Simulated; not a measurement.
**Ge2W: other elements on the same sites**

One table from this session's results is given with a row withheld; the runs are named, their logs left out.

The COD entry's cell or inner coordinates are ideal or old and differ from later refinements, so a difference from it is no clean test against experiment.

Method: DFT PBEsol, scalar-relativistic, plane waves, PAW.

2 further runs of the same task are left out: 2 set aside as unsound or not needed. Runs told in other sessions of the task aren't counted.

### The starting structure

Symmetry: I4/mmm, No. 139, tetragonal system. The conventional cell has a = 3.305 Å, b = 3.305 Å, c = 8.190 Å, α = 90.00°, β = 90.00°, γ = 90.00°. Ge (site symmetry 4mm) has 5 Ge at 2.67 to 2.74 Å and 5 W at 2.69 to 2.76 Å in its first shell of neighbours. W (site symmetry 4/mmm) is surrounded by 10 Ge at 2.69 to 2.76 Å.

Structure file:

```cif
data_structure
_symmetry_space_group_name_H-M 'I4/mmm'
_symmetry_Int_Tables_number 139
_cell_length_a 3.3051
_cell_length_b 3.3051
_cell_length_c 8.1904
_cell_angle_alpha 90.000
_cell_angle_beta 90.000
_cell_angle_gamma 90.000
_cell_volume 89.47
loop_
_atom_site_label
_atom_site_type_symbol
_atom_site_symmetry_multiplicity
_atom_site_Wyckoff_symbol
_atom_site_fract_x
_atom_site_fract_y
_atom_site_fract_z
_atom_site_occupancy
Ge1 Ge 4 e 0.00000 0.00000 0.33723 1
W1 W 2 a 0.00000 0.00000 0.00000 1
```

This cell was relaxed beforehand with the same method: volume 14.91 Å³/atom, gap on the mesh none (metal).

The first run:

input.yaml

```yaml
crystal:
  lattice:
    - [-1.4037638986, 1.4037638986, 3.4787207012]
    - [1.4037638986, -1.4037638986, 3.4787207012]
    - [1.4037638986, 1.4037638986, -3.4787207012]
  atoms:
    - { symbol: C, position: [0.3372308675, 0.3372308675, 0.0] }
    - { symbol: C, position: [0.6627691325, 0.6627691325, 0.0] }
    - { symbol: W, position: [0.0, 0.0, 0.0] }
basis:
  ecutwfc: 420
kpoints:
  mp_grid: { grid: [8, 8, 8] }
hamiltonian:
  xc: pbesol
scf:
  occupations: { method: gaussian, width: 0.1 }
output:
  forces: true
  stress: true
  eigenvalues: true
```

Started as:

```
dft run input.yaml --threads 1 --pin off --max-ram 2560MiB --backend cpu --events-out ev --progress --plain --runs-dir out
```

Steps of the session up to this table: Probe: one point at the start (WC2); Coarse relaxation (WC2); The relaxation (WC2); Probe: one point at the start (Ge2Mo); Full relaxation (Ge2Mo).

One table of the session follows, with a row left open; its other results are not shown here.

It belongs to the step «The crystals compared». Lengths are those of the vectors of the cell that was run:

| swap | volume (Å³/atom) | a (Å) | b (Å) | c (Å) |
| --- | --- | --- | --- | --- |
| none | 14.91 | 4.715 | 4.715 | 4.715 |
| Ge → Pb | 21.60 | 5.522 | 5.522 | 5.522 |
| W → V | 14.28 | 4.682 | 4.682 | 4.682 |
| Ge → Ir | ? | ? | ? | ? |
| Ge → Si | 13.36 | 4.517 | 4.517 | 4.517 |
| Ge → C | 9.00 | 3.666 | 3.666 | 3.666 |
| W → Mo | 14.83 | 4.710 | 4.710 | 4.710 |

Estimate the missing values for Ge → Ir.

The run gave: volume (Å³/atom): 14.95; a (Å): 4.741; b (Å): 4.741; c (Å): 4.741. In the column «volume (Å³/atom)» it lies between none (14.91) and Ge → Pb (21.60).

Lengths are those of the computed cell. Rows of earlier swaps come from the sessions before.

Wall-clock times with 3 atoms in the input: PBEsol single point (2 runs), 1.7 to 3.5 s each; PBEsol cell relaxation (8 runs), 39 s to 2.3 min each. They ran on one thread of Arm Neoverse V1 or Arm Neoverse V2. The times give a sense of scale, and aren't a controlled comparison. The hosts were shared, and the program was a development build.
